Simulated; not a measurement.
# Cs3Nb: one candidate structure

Aim: relax Cs3Nb from this start, BiF3 (D0_3) type (Fm-3m, No. 225), and see where it ends.

Program: an electronic-structure code. Level of theory: DFT PBE, scalar-relativistic, plane waves, PAW. These are calculated values, not measurements.

## (1) The system as given

It takes space group Fm-3m (No. 225, cubic). Conventional cell: a = 8.861 Å, b = 8.861 Å, c = 8.861 Å, α = 90.00°, β = 90.00°, γ = 90.00°. Cs (site symmetry m-3m) is surrounded by 8 Cs at 3.84 Å. Cs (site symmetry -43m) has 4 Cs at 3.84 Å and 4 Nb at 3.84 Å as nearest neighbours. Nb (site symmetry m-3m) has 8 Cs at 3.84 Å as nearest neighbours.

Coordinates:

```xyz
4
Lattice="0.0000 4.4304 4.4304 4.4304 0.0000 4.4304 4.4304 4.4304 0.0000" Properties=species:S:1:pos:R:3 pbc="T T T"
Cs    4.4304    4.4304    4.4304
Cs    2.2152    2.2152    2.2152
Cs    6.6455    6.6455    6.6455
Nb    0.0000    0.0000    0.0000
```

## (2) A first look at the start

Contents of input.yaml:

```yaml
crystal:
  lattice:
    - [0.0, 4.4303539786, 4.4303539786]
    - [4.4303539786, 0.0, 4.4303539786]
    - [4.4303539786, 4.4303539786, 0.0]
  atoms:
    - { symbol: Cs, position: [0.5, 0.5, 0.5] }
    - { symbol: Cs, position: [0.25, 0.25, 0.25] }
    - { symbol: Cs, position: [0.75, 0.75, 0.75] }
    - { symbol: Nb, position: [0.0, 0.0, 0.0] }
basis:
  ecutwfc: 420
kpoints:
  mp_grid: { grid: [4, 4, 4] }
hamiltonian:
  xc: pbe
scf:
  occupations: { method: gaussian, width: 0.1 }
  lower_state_search: "off"
output:
  forces: true
  stress: true
  eigenvalues: true
```

Started as:

```console
> dft run input.yaml --threads 1 --pin off --max-ram 2560MiB --backend cpu --events-out ev --progress --plain --runs-dir out
```

The program printed, cut to the lines that bear on the results:

```text
[...]
SCF converged after 8 iterations
Free energy (F): -21558.098238 eV
[...]
E sigma→0 (E₀):  -21558.063291 eV
Entropy (-TS):   -0.069894 eV (-17.474 meV/atom)
Fermi energy:    7.765974 eV
[...]
--- Forces (eV/Å), atoms counted from 1 ---
  atom   1  Cs     0.00000000    -0.00000000     0.00000000
  atom   2  Cs    -0.00000000     0.00000000    -0.00000000
  atom   3  Cs     0.00000000     0.00000000    -0.00000000
  atom   4  Nb    -0.00000000     0.00000000    -0.00000000
[...]
--- Stress (GPa, compression-positive) ---
        1.722450      -0.000000       0.000000
       -0.000000       1.722450      -0.000000
       -0.000000       0.000000       1.722450
  P = ⅓ Tr σ = 1.7224 GPa (17.224 kbar)
--- Band table (eV; the first three rows and the last of 8) ---
  k-point 0: bands = ["-47.2453", "-23.3147", "-23.3147", "-23.3147", "-15.5452", "-15.0393", "-15.0323", "-2.6293", "-2.6293", "-2.6293", "-2.2641", "-2.2641", "-2.2641", "-1.5548", "-1.5548", "-1.5548", "5.2836", "7.0108", "7.0108", "8.1179", "8.1179", "8.1179", "8.9329", "8.9329"]
[...]
```

Run time: 2.1 s. Hardware: 1 thread of AMD EPYC 7B13 (Zen 3), shared host; peak memory 0.48 GiB.

Read-out: pressure 1.7 GPa, largest force 0.00 eV/Å, gap on this mesh none (metal). By this gap the next run takes a mesh of 10×10×10.

## (3) Relaxing cell and atoms

input.yaml: that of step 2 with these lines changed.

```diff
@@ -13,3 +13,3 @@
 kpoints:
-  mp_grid: { grid: [4, 4, 4] }
+  mp_grid: { grid: [10, 10, 10] }
 hamiltonian:
@@ -18,3 +18,2 @@
   occupations: { method: gaussian, width: 0.1 }
-  lower_state_search: "off"
 output:
@@ -23 +22,6 @@
   eigenvalues: true
+relax:
+  adjacent_minimum: "off"
+  f_tol: 0.01
+  max_steps: 80
+  cell: { stress_tol: 0.05 }
```

Started as:

```console
> dft run input.yaml --threads 1 --pin off --max-ram 2560MiB --backend cpu --events-out ev --progress --plain --runs-dir out
```

The program printed:

```text
Warning: RAYON_NUM_THREADS=1 ignored (pool sized by the plan → 1); use --threads N
Engine: dft, x86_64-unknown-linux-gnu
Pseudopotentials: kind: paw
Pseudopotential: Cs, paw, valence charge 9, recommended cutoff 420 eV (normal), Cs.paw
Pseudopotential: Nb, paw, valence charge 13, recommended cutoff 420 eV (normal), Nb.paw
Functional definition: PBE
  parameter kappa = 0.804
  parameter beta = 0.06672455060314922
  exchange = pbe_x(kappa = kappa, mu = beta*pi^2/3)
  correlation = pbe_c(beta = beta)
Crystal: 4 atoms, lattice volume = 173.918 Å³
Basis set: ecut = 420 eV, 3479 PW (Γ), exchange–correlation on 90×90×90 points (8 copies of the dense FFT grid, shifted against one another)
Bands: 24, of which v1, the nominal top of the filled ones, is band 20 counted from 1 (19 counted from 0)
Symmetry: 48 space group operations
Space group: Fm-3m (ITA 225), of the structure as read, at distance tolerance 5.6e-5 Å
k-points: 47 of 1000
Non-local potential: Cs, projectors of the file, l = 0: 3, l = 1: 2, l = 2: 2, l = 3: 2
Non-local potential: Nb, projectors of the file, l = 0: 3, l = 1: 2, l = 2: 2, l = 3: 1
PAW form: soft (Blöchl's): semilocal exchange-correlation on the pseudo side does not see the compensation charge
PAW one-centre angular grid: Cs, 194 points (default); XC on 64 Gauss nodes
PAW one-centre angular grid: Nb, 590 points (default); XC on 64 Gauss nodes
Initial density: superposition of atomic densities (neutral atoms: chi_scale 0, normalization atom), corrected by the library's trained network
Initial wavefunctions: pseudopotential atomic-orbital guess
Functional: x = pbe(κ = 0.804, μ = 0.2195149727645171), c = pbe(β = 0.06672455060314922)
SCF iter   1: F=—  HF=-21558.092504 eV  |F-HF|=—  |Δ(HF+E_count)|=         —  Δρ=5.17e-3  dr2=5.44e-2  ethr=1.77e-3  ⟨swp⟩=6.4  Hψ=5591  notcnv=0
preconditioner: auto → Kerker (q_TF=auto, 2.136 Å⁻¹)  [metal: Δε(μ)=0.015 eV  Ē_g=7.556 eV  σ=0.100 eV  W_gap=0.08  n_scr=26 (ndim 8)  ℏωp=14.4 eV  f_vac=0.000  D(μ)=14.10/eV (n_scr^D=168)]
SCF iter   2: F=—  HF=-21558.090364 eV  |F-HF|=—  |Δ(HF+E_count)|=   2.14e-3  Δρ=2.76e-3  dr2=1.93e-2  ethr=1.36e-4  ⟨swp⟩=1.5  Hψ=1551  notcnv=0
SCF iter   3: F=—  HF=-21558.086592 eV  |F-HF|=—  |Δ(HF+E_count)|=   3.77e-3  Δρ=1.15e-3  dr2=5.58e-3  ethr=4.83e-5  ⟨swp⟩=2.6  Hψ=1797  notcnv=0
SCF iter   4: F=—  HF=-21558.084961 eV  |F-HF|=—  |Δ(HF+E_count)|=   1.63e-3  Δρ=4.01e-4  dr2=6.99e-4  ethr=1.39e-5  ⟨swp⟩=2.3  Hψ=1705  notcnv=0
SCF iter   5: F=—  HF=-21558.084838 eV  |F-HF|=—  |Δ(HF+E_count)|=   1.23e-4  Δρ=1.09e-4  dr2=1.96e-5  ethr=1.75e-6  ⟨swp⟩=2.2  Hψ=1834  notcnv=0
SCF iter   6: F=—  HF=-21558.084908 eV  |F-HF|=—  |Δ(HF+E_count)|=   6.98e-5  Δρ=3.86e-5  dr2=6.36e-6  ethr=4.90e-8  ⟨swp⟩=2.5  Hψ=1966  notcnv=0
SCF iter   7: F=—  HF=-21558.084908 eV  |F-HF|=—  |Δ(HF+E_count)|=   2.58e-7  Δρ=8.67e-6  dr2=5.09e-7  ethr=1.59e-8  ⟨swp⟩=2.0  Hψ=1254  notcnv=0
SCF iter   8: F=-21558.084908 eV  HF=-21558.084908 eV  |F-HF|=8.48e-10  |Δ(HF+E_count)|=   3.65e-8  Δρ=1.14e-6  dr2=3.23e-9  ethr=2.50e-10  ⟨swp⟩=6.1  Hψ=4956  notcnv=0
SCF 1 converged in 8 iterations: F = -21558.084908 eV  dr2 = 3.23e-9
relax step   1: F+E_penalty+E_count = -21558.08490816 eV  Δ(F+E_penalty+E_count) = +0.000e0 eV  max|allowed force component| = 1.735e-18 eV/Å  Δτ_max = 0.0000 Å  P = +1.812 GPa  Ω = 173.918 Å³  (8 SCF iters, dr2 threshold 1.00e-7 eV, accepted)
Crystal: 4 atoms, lattice volume = 183.354 Å³
Basis set: ecut = 420 eV, 3647 PW (Γ), exchange–correlation on 90×90×90 points (8 copies of the dense FFT grid, shifted against one another)
Initial density: handed on by an earlier stage of this run
Initial wavefunctions: those handed on with the density
iter 1 solved again at ethr=1.56e-4 eV; its pass at ethr=3.10e-3 eV (dr2=6.23e-2 eV) is discarded
SCF iter   1: F=—  HF=-21558.180393 eV  |F-HF|=—  |Δ(HF+E_count)|=         —  Δρ=3.56e-3  dr2=7.07e-2  ethr=1.56e-4  ⟨swp⟩=2.0  Hψ=6069  notcnv=0
preconditioner: auto → Kerker (q_TF=auto, 2.117 Å⁻¹)  [metal: Δε(μ)=0.004 eV  Ē_g=7.510 eV  σ=0.100 eV  W_gap=0.02  n_scr=26 (ndim 8)  ℏωp=14.0 eV  f_vac=0.000  D(μ)=15.92/eV (n_scr^D=180)]
SCF iter   2: F=—  HF=-21558.174794 eV  |F-HF|=—  |Δ(HF+E_count)|=   5.60e-3  Δρ=1.41e-3  dr2=9.97e-3  ethr=1.56e-4  ⟨swp⟩=2.0  Hψ=1216  notcnv=0
SCF iter   3: F=—  HF=-21558.173785 eV  |F-HF|=—  |Δ(HF+E_count)|=   1.01e-3  Δρ=3.01e-4  dr2=2.72e-4  ethr=2.49e-5  ⟨swp⟩=2.0  Hψ=1255  notcnv=0
SCF iter   4: F=—  HF=-21558.173833 eV  |F-HF|=—  |Δ(HF+E_count)|=   4.82e-5  Δρ=7.58e-5  dr2=2.08e-5  ethr=6.80e-7  ⟨swp⟩=2.4  Hψ=1958  notcnv=0
SCF iter   5: F=—  HF=-21558.173833 eV  |F-HF|=—  |Δ(HF+E_count)|=   4.89e-7  Δρ=1.95e-5  dr2=9.49e-7  ethr=5.21e-8  ⟨swp⟩=2.1  Hψ=1792  notcnv=0
SCF iter   6: F=-21558.173833 eV  HF=-21558.173833 eV  |F-HF|=4.51e-8  |Δ(HF+E_count)|=   8.60e-8  Δρ=6.36e-6  dr2=1.28e-7  ethr=1.00e-9  ⟨swp⟩=6.1  Hψ=4783  notcnv=0
SCF 2 converged in 6 iterations: F = -21558.173833 eV  dr2 = 1.28e-7
relax step   2: F+E_penalty+E_count = -21558.17383300 eV  Δ(F+E_penalty+E_count) = -8.892e-2 eV  max|allowed force component| = 1.287e-17 eV/Å  Δτ_max = 0.0000 Å  P = +1.241 GPa  Ω = 183.354 Å³  energy of the carried Pulay correction = -1.877e-4 eV  (6 SCF iters, dr2 threshold 4.00e-7 eV, accepted)
Crystal: 4 atoms, lattice volume = 207.795 Å³
Basis set: ecut = 420 eV, 4015 PW (Γ), exchange–correlation on 90×90×90 points (8 copies of the dense FFT grid, shifted against one another)
iter 1 solved again at ethr=1.63e-3 eV; its pass at ethr=3.10e-3 eV (dr2=6.54e-1 eV) is discarded
SCF iter   1: F=—  HF=-21558.333411 eV  |F-HF|=—  |Δ(HF+E_count)|=         —  Δρ=9.79e-3  dr2=6.57e-1  ethr=1.63e-3  ⟨swp⟩=1.0  Hψ=6771  notcnv=0
preconditioner: auto → Kerker (q_TF=auto, 2.073 Å⁻¹)  [metal: Δε(μ)=0.004 eV  Ē_g=7.446 eV  σ=0.100 eV  W_gap=0.02  n_scr=26 (ndim 8)  ℏωp=13.1 eV  f_vac=0.000  D(μ)=20.82/eV (n_scr^D=282)]
SCF iter   2: F=—  HF=-21558.290165 eV  |F-HF|=—  |Δ(HF+E_count)|=   4.32e-2  Δρ=3.68e-3  dr2=8.62e-2  ethr=1.63e-3  ⟨swp⟩=1.5  Hψ=1156  notcnv=0
SCF iter   3: F=—  HF=-21558.283790 eV  |F-HF|=—  |Δ(HF+E_count)|=   6.38e-3  Δρ=6.99e-4  dr2=1.43e-3  ethr=2.15e-4  ⟨swp⟩=2.0  Hψ=1241  notcnv=0
SCF iter   4: F=—  HF=-21558.283916 eV  |F-HF|=—  |Δ(HF+E_count)|=   1.27e-4  Δρ=2.23e-4  dr2=2.25e-4  ethr=3.58e-6  ⟨swp⟩=2.4  Hψ=1835  notcnv=0
SCF iter   5: F=—  HF=-21558.283974 eV  |F-HF|=—  |Δ(HF+E_count)|=   5.79e-5  Δρ=7.13e-5  dr2=2.81e-5  ethr=5.63e-7  ⟨swp⟩=2.3  Hψ=1600  notcnv=0
SCF iter   6: F=—  HF=-21558.283973 eV  |F-HF|=—  |Δ(HF+E_count)|=   1.38e-6  Δρ=1.87e-5  dr2=1.62e-6  ethr=7.04e-8  ⟨swp⟩=2.0  Hψ=1263  notcnv=0
SCF iter   7: F=-21558.283973 eV  HF=-21558.283973 eV  |F-HF|=2.09e-7  |Δ(HF+E_count)|=   1.90e-7  Δρ=8.30e-6  dr2=3.25e-7  ethr=1.00e-9  ⟨swp⟩=7.3  Hψ=5240  notcnv=0
SCF 3 converged in 7 iterations: F = -21558.283973 eV  dr2 = 3.25e-7
relax step   3: F+E_penalty+E_count = -21558.28397256 eV  Δ(F+E_penalty+E_count) = -1.101e-1 eV  max|allowed force component| = 1.681e-18 eV/Å  Δτ_max = 0.0000 Å  P = +0.307 GPa  Ω = 207.795 Å³  energy of the carried Pulay correction = -6.308e-4 eV  (7 SCF iters, dr2 threshold 4.00e-7 eV, accepted)
Crystal: 4 atoms, lattice volume = 224.330 Å³
Basis set: ecut = 420 eV, 4381 PW (Γ), exchange–correlation on 90×90×90 points (8 copies of the dense FFT grid, shifted against one another)
iter 1 solved again at ethr=8.72e-4 eV; its pass at ethr=3.10e-3 eV (dr2=3.49e-1 eV) is discarded
SCF iter   1: F=—  HF=-21558.316820 eV  |F-HF|=—  |Δ(HF+E_count)|=         —  Δρ=6.75e-3  dr2=3.57e-1  ethr=8.72e-4  ⟨swp⟩=1.0  Hψ=5970  notcnv=0
preconditioner: auto → Kerker (q_TF=auto, 2.047 Å⁻¹)  [metal: Δε(μ)=0.003 eV  Ē_g=7.422 eV  σ=0.100 eV  W_gap=0.02  n_scr=26 (ndim 8)  ℏωp=12.6 eV  f_vac=0.000  D(μ)=22.29/eV (n_scr^D=282)]
SCF iter   2: F=—  HF=-21558.296773 eV  |F-HF|=—  |Δ(HF+E_count)|=   2.00e-2  Δρ=2.77e-3  dr2=5.78e-2  ethr=8.72e-4  ⟨swp⟩=1.0  Hψ=1128  notcnv=0
SCF iter   3: F=—  HF=-21558.293505 eV  |F-HF|=—  |Δ(HF+E_count)|=   3.27e-3  Δρ=3.85e-4  dr2=3.19e-4  ethr=1.44e-4  ⟨swp⟩=2.0  Hψ=1244  notcnv=0
SCF iter   4: F=—  HF=-21558.293721 eV  |F-HF|=—  |Δ(HF+E_count)|=   2.16e-4  Δρ=1.71e-4  dr2=1.54e-4  ethr=7.97e-7  ⟨swp⟩=2.3  Hψ=2061  notcnv=0
SCF iter   5: F=—  HF=-21558.293772 eV  |F-HF|=—  |Δ(HF+E_count)|=   5.11e-5  Δρ=4.61e-5  dr2=1.68e-5  ethr=3.84e-7  ⟨swp⟩=2.0  Hψ=1285  notcnv=0
SCF iter   6: F=—  HF=-21558.293771 eV  |F-HF|=—  |Δ(HF+E_count)|=   1.07e-6  Δρ=1.13e-5  dr2=7.57e-7  ethr=4.19e-8  ⟨swp⟩=2.0  Hψ=1492  notcnv=0
SCF iter   7: F=—  HF=-21558.293771 eV  |F-HF|=—  |Δ(HF+E_count)|=   7.58e-8  Δρ=7.79e-6  dr2=3.50e-7  ethr=5.87e-10  ⟨swp⟩=7.0  Hψ=5196  notcnv=0
SCF iter   8: F=-21558.293771 eV  HF=-21558.293771 eV  |F-HF|=1.51e-8  |Δ(HF+E_count)|=   2.80e-8  Δρ=1.48e-6  dr2=1.92e-8  ethr=5.87e-10  ⟨swp⟩=4.2  Hψ=3508  notcnv=0
SCF 4 converged in 8 iterations: F = -21558.293771 eV  dr2 = 1.92e-8
relax step   4: F+E_penalty+E_count = -21558.29377119 eV  Δ(F+E_penalty+E_count) = -9.799e-3 eV  max|allowed force component| = 3.542e-18 eV/Å  Δτ_max = 0.0000 Å  P = -0.091 GPa  Ω = 224.330 Å³  energy of the carried Pulay correction = -9.001e-4 eV  (8 SCF iters, dr2 threshold 2.35e-7 eV, accepted)
Crystal: 4 atoms, lattice volume = 220.395 Å³
Basis set: ecut = 420 eV, 4285 PW (Γ), exchange–correlation on 90×90×90 points (8 copies of the dense FFT grid, shifted against one another)
iter 1 solved again at ethr=4.82e-5 eV; its pass at ethr=3.10e-3 eV (dr2=1.93e-2 eV) is discarded
SCF iter   1: F=—  HF=-21558.296179 eV  |F-HF|=—  |Δ(HF+E_count)|=         —  Δρ=1.55e-3  dr2=1.84e-2  ethr=4.82e-5  ⟨swp⟩=1.0  Hψ=5950  notcnv=0
preconditioner: auto → Kerker (q_TF=auto, 2.053 Å⁻¹)  [metal: Δε(μ)=0.003 eV  Ē_g=7.427 eV  σ=0.100 eV  W_gap=0.02  n_scr=26 (ndim 8)  ℏωp=12.8 eV  f_vac=0.000  D(μ)=19.27/eV (n_scr^D=258)]
SCF iter   2: F=—  HF=-21558.295161 eV  |F-HF|=—  |Δ(HF+E_count)|=   1.02e-3  Δρ=6.21e-4  dr2=2.83e-3  ethr=4.60e-5  ⟨swp⟩=1.0  Hψ=1128  notcnv=0
SCF iter   3: F=—  HF=-21558.294974 eV  |F-HF|=—  |Δ(HF+E_count)|=   1.87e-4  Δρ=9.04e-5  dr2=2.22e-5  ethr=7.08e-6  ⟨swp⟩=2.0  Hψ=1230  notcnv=0
SCF iter   4: F=—  HF=-21558.294984 eV  |F-HF|=—  |Δ(HF+E_count)|=   1.03e-5  Δρ=2.00e-5  dr2=1.46e-6  ethr=5.55e-8  ⟨swp⟩=2.5  Hψ=2116  notcnv=0
SCF iter   5: F=—  HF=-21558.295052 eV  |F-HF|=—  |Δ(HF+E_count)|=   6.74e-5  Δρ=5.83e-6  dr2=1.68e-7  ethr=3.64e-9  ⟨swp⟩=2.1  Hψ=1823  notcnv=0
SCF iter   6: F=-21558.295052 eV  HF=-21558.295052 eV  |F-HF|=3.73e-9  |Δ(HF+E_count)|=   6.89e-9  Δρ=2.37e-6  dr2=1.82e-8  ethr=5.23e-11  ⟨swp⟩=5.9  Hψ=4991  notcnv=0
SCF 5 converged in 6 iterations: F = -21558.295052 eV  dr2 = 1.82e-8
relax step   5: F+E_penalty+E_count = -21558.29505163 eV  Δ(F+E_penalty+E_count) = -1.280e-3 eV  max|allowed force component| = 5.060e-18 eV/Å  Δτ_max = 0.0000 Å  P = -0.007 GPa  Ω = 220.395 Å³  energy of the carried Pulay correction = -8.380e-4 eV  (6 SCF iters, dr2 threshold 2.09e-8 eV, accepted)
Basis set: ecut = 420 eV, 4285 PW (Γ), exchange–correlation on 96×96×96 points (8 copies of the dense FFT grid, shifted against one another)
Initial wavefunctions: pseudopotential atomic-orbital guess (no wavefunctions were taken with the density)
iter 1 solved again at ethr=1.70e-5 eV; its pass at ethr=3.10e-3 eV (dr2=6.81e-3 eV) is discarded
SCF iter   1: F=—  HF=-21558.296959 eV  |F-HF|=—  |Δ(HF+E_count)|=         —  Δρ=9.77e-5  dr2=2.04e-6  ethr=1.70e-5  ⟨swp⟩=3.2  Hψ=7481  notcnv=0
eigensolver tolerance schedule: the retry pair's looser diagonalisation over-reported the residual by 3341.31 of it (diagonalisation noise at an unbounded share of the residual, at the tolerance the schedule requests for it); recorded, not acted on — ethr = c·dr2/N_el stays at c = 1.0e-1
preconditioner: auto → Kerker (q_TF=auto, 2.053 Å⁻¹)  [metal: Δε(μ)=0.006 eV  Ē_g=7.418 eV  σ=0.100 eV  W_gap=0.03  n_scr=26 (ndim 8)  ℏωp=12.8 eV  f_vac=0.000  D(μ)=19.77/eV (n_scr^D=258)]
SCF iter   2: F=—  HF=-21558.296933 eV  |F-HF|=—  |Δ(HF+E_count)|=   2.58e-5  Δρ=5.17e-5  dr2=6.15e-7  ethr=5.09e-9  ⟨swp⟩=2.5  Hψ=2393  notcnv=0
SCF iter   3: F=—  HF=-21558.296948 eV  |F-HF|=—  |Δ(HF+E_count)|=   1.47e-5  Δρ=3.08e-6  dr2=1.05e-8  ethr=1.54e-9  ⟨swp⟩=2.0  Hψ=2104  notcnv=0
SCF iter   4: F=—  HF=-21558.296948 eV  |F-HF|=—  |Δ(HF+E_count)|=   2.22e-8  Δρ=1.06e-6  dr2=2.78e-9  ethr=2.64e-11  ⟨swp⟩=2.1  Hψ=1455  notcnv=0
SCF iter   5: F=—  HF=-21558.296948 eV  |F-HF|=—  |Δ(HF+E_count)|=  2.40e-10  Δρ=2.50e-7  dr2=3.93e-10  ethr=6.94e-12  ⟨swp⟩=2.9  Hψ=1694  notcnv=0
SCF iter   6: F=—  HF=-21558.296948 eV  |F-HF|=—  |Δ(HF+E_count)|=  8.00e-11  Δρ=1.28e-7  dr2=8.42e-11  ethr=1.00e-12  ⟨swp⟩=2.3  Hψ=1821  notcnv=0
SCF iter   7: F=-21558.296948 eV  HF=-21558.296948 eV  |F-HF|=3.64e-12  |Δ(HF+E_count)|=  2.18e-11  Δρ=5.12e-8  dr2=5.38e-12  ethr=1.00e-12  ⟨swp⟩=5.0  Hψ=4220  notcnv=0
SCF 6 converged in 7 iterations: F = -21558.296948 eV  dr2 = 5.38e-12
relax step   6: F+E_penalty+E_count = -21558.29694763 eV  Δ(F+E_penalty+E_count) = -1.896e-3 eV  max|allowed force component| = 3.759e-18 eV/Å  Δτ_max = 0.0000 Å  P = +0.009 GPa  Ω = 220.395 Å³  stress off target by 9.47e-3 GPa  SCF on the basis re-selected at this cell (its energy is not comparable with the rows above)  (7 SCF iters)
basis re-selected at this cell: Δ(F+E_penalty+E_count) = -1.896e-3 eV, ΔP = +0.016 GPa vs the last step (what re-selecting the basis moved, of the pressure what is left beyond the Pulay correction that the steps carried, after the strain that the cell walked since its last selection, with what the two solves' SCF thresholds leave and, on support functions, any second-order correction that the steps lacked; it is no measure of the basis error at this ecutwfc). The dense FFT grid was sized anew with the basis: this SCF ran on 48×48×48 points, the steps before it on 45×45×45, so part of this shift can come from that change (see relax.cell in the input reference). This SCF's stress stands 9.47e-3 GPa from its target on what of the cell is left free (relax.cell.stress_tol is 5.00e-2 GPa) and its largest allowed force component is 3.76e-18 eV/Å (relax.f_tol is 1.00e-2 eV/Å): within both
SCF converged after 7 iterations
Free energy (F): -21558.296948 eV
Harris-Foulkes:  -21558.296948 eV  (|F-HF|=3.64e-12)
Internal energy: -21558.198090 eV  (E = F + TS)
E sigma→0 (E₀):  -21558.247519 eV
Entropy (-TS):   -0.098858 eV (-24.714 meV/atom)
Fermi energy:    5.695508 eV
--- Per-component energies (eV) ---
  E_band       = -391.727376
  E_kinetic    = 814.637311
  E_local      = -2138.584811  (includes V_loc(G=0)·N_el)
  E_nonlocal   = 216.080993
  E_hartree    = 735.192603
  E_xc         = -691.333046
  E_vxc        = -582.899224  (∫ρ·V_xc dr)
  E_paw        = -18274.881896  (= ΣΔE_a)
  E_vpaw       = -171.346880  (= ΣTr[D̂ρ^β])
  E_aug_tail   = 0.000003  (compensation charges beyond the density's cutoff)
  E_ewald      = -2219.309246
  E_smearing   = -0.098858  (= −TS)
  E_closure    = 0.000000  (closes the sum)
  Σ components = -21558.296948   (vs F -21558.296948, Δ=0.00e0)
--- Forces (eV/Å), atoms counted from 1 ---
  atom   1  Cs     0.00000000    -0.00000000     0.00000000
  atom   2  Cs     0.00000000     0.00000000    -0.00000000
  atom   3  Cs    -0.00000000    -0.00000000     0.00000000
  atom   4  Nb     0.00000000     0.00000000    -0.00000000
  max |Σ_I F_I| component: 8.67e-19 eV/Å
--- Stress (GPa, compression-positive) ---
        0.009465       0.000000       0.000000
        0.000000       0.009465       0.000000
        0.000000       0.000000       0.009465
  P = ⅓ Tr σ = 0.0095 GPa (0.095 kbar)
--- Band table (eV; the first three rows and the last of 47) ---
  k-point 0: bands = ["-49.5107", "-25.5665", "-25.5665", "-25.5665", "-17.6894", "-17.2283", "-17.2090", "-4.6494", "-4.6494", "-4.6494", "-4.2276", "-4.2276", "-4.2276", "-3.8914", "-3.8914", "-3.8914", "3.2710", "5.2937", "5.2937", "5.8934", "5.8934", "5.8934", "6.7496", "6.7496"]
  k-point 1: bands = ["-49.5107", "-25.5665", "-25.5665", "-25.5665", "-17.6882", "-17.2287", "-17.2099", "-4.6600", "-4.6578", "-4.6578", "-4.2166", "-4.2166", "-4.1985", "-3.9130", "-3.8936", "-3.8936", "3.3489", "5.3288", "5.3288", "5.8570", "5.8867", "5.8867", "6.6061", "6.7172"]
  k-point 2: bands = ["-49.5107", "-25.5665", "-25.5665", "-25.5665", "-17.6849", "-17.2296", "-17.2126", "-4.6787", "-4.6781", "-4.6781", "-4.1894", "-4.1894", "-4.1321", "-3.9681", "-3.8995", "-3.8995", "3.5650", "5.4259", "5.4259", "5.7660", "5.8702", "5.8702", "6.3226", "6.6471"]
  k-point 46: bands = ["-49.5107", "-25.5665", "-25.5665", "-25.5665", "-17.6720", "-17.2302", "-17.2262", "-4.8259", "-4.7293", "-4.6473", "-4.2718", "-3.9782", "-3.9683", "-3.9682", "-3.9610", "-3.9540", "4.3870", "5.4170", "5.4575", "5.5297", "5.7776", "5.8494", "6.2405", "6.6151"]
--- Relaxed structure (5 steps of the walk, 5 accepted, 1 SCFs on fresh bases) ---
  F+E_penalty+E_count = -21558.29694763 eV   max|allowed force component| = 3.759e-18 eV/Å   (the final SCF, on the basis selected at the relaxed cell)
  cell:  # Å, volume = 220.3954 Å³
    - [-1.3036985957081718e-33, 4.794288370355814, 4.794288370355813]
    - [4.794288370355814, -9.47022769447427e-34, 4.794288370355813]
    - [4.794288370355814, 4.794288370355814, 1.4267041692107653e-33]
  atoms:
    - { symbol: Cs, position: [0.5, 0.5, 0.4999999999999999] }
    - { symbol: Cs, position: [0.25, 0.25, 0.24999999999999994] }
    - { symbol: Cs, position: [0.7500000000000002, 0.7500000000000002, 0.7499999999999996] }
    - { symbol: Nb, position: [-3.7839226503125616e-35, 1.3610234873113768e-34, -7.95274693147217e-36] }
```

Wall time 57 s (1 thread of AMD EPYC 7B13 (Zen 3), shared host); peak memory 0.65 GiB.

Relaxation path:

| step | energy from step 1 (eV/cell) | largest force component (eV/Å) | pressure (GPa) | volume (Å³) |
| --- | --- | --- | --- | --- |
| 1 | 0.0000 | 0.0000 | 1.81 | 173.92 |
| 2 | -0.0889 | 0.0000 | 1.24 | 183.35 |
| 3 | -0.1991 | 0.0000 | 0.31 | 207.79 |
| 4 | -0.2089 | 0.0000 | -0.09 | 224.33 |
| 5 | -0.2101 | 0.0000 | -0.01 | 220.40 |
| 6 | -0.2120 | 0.0000 | 0.01 | 220.40 |

Step 1 is the start. Step 6 repeats the geometry before it on a plane-wave basis chosen anew for that cell, so its energy need not be comparable with the rows above.

Lengths and angles in the start's conventional setting:

|  | before | after | change |
| --- | --- | --- | --- |
| a (Å) | 8.861 | 9.589 | +8.2 % |
| b (Å) | 8.861 | 9.589 | +8.2 % |
| c (Å) | 8.861 | 9.589 | +8.2 % |
| volume (Å³/atom) | 43.48 | 55.10 | +26.7 % |
| shortest distance (Å) | 3.837 | 4.152 | +8.2 % |
| space group (0.01 Å) | Fm-3m | Fm-3m | same |

Forces and stress were held to the start's 48 operations: a distortion of lower symmetry was not tested.

(Part 1 of 3 ends here.)
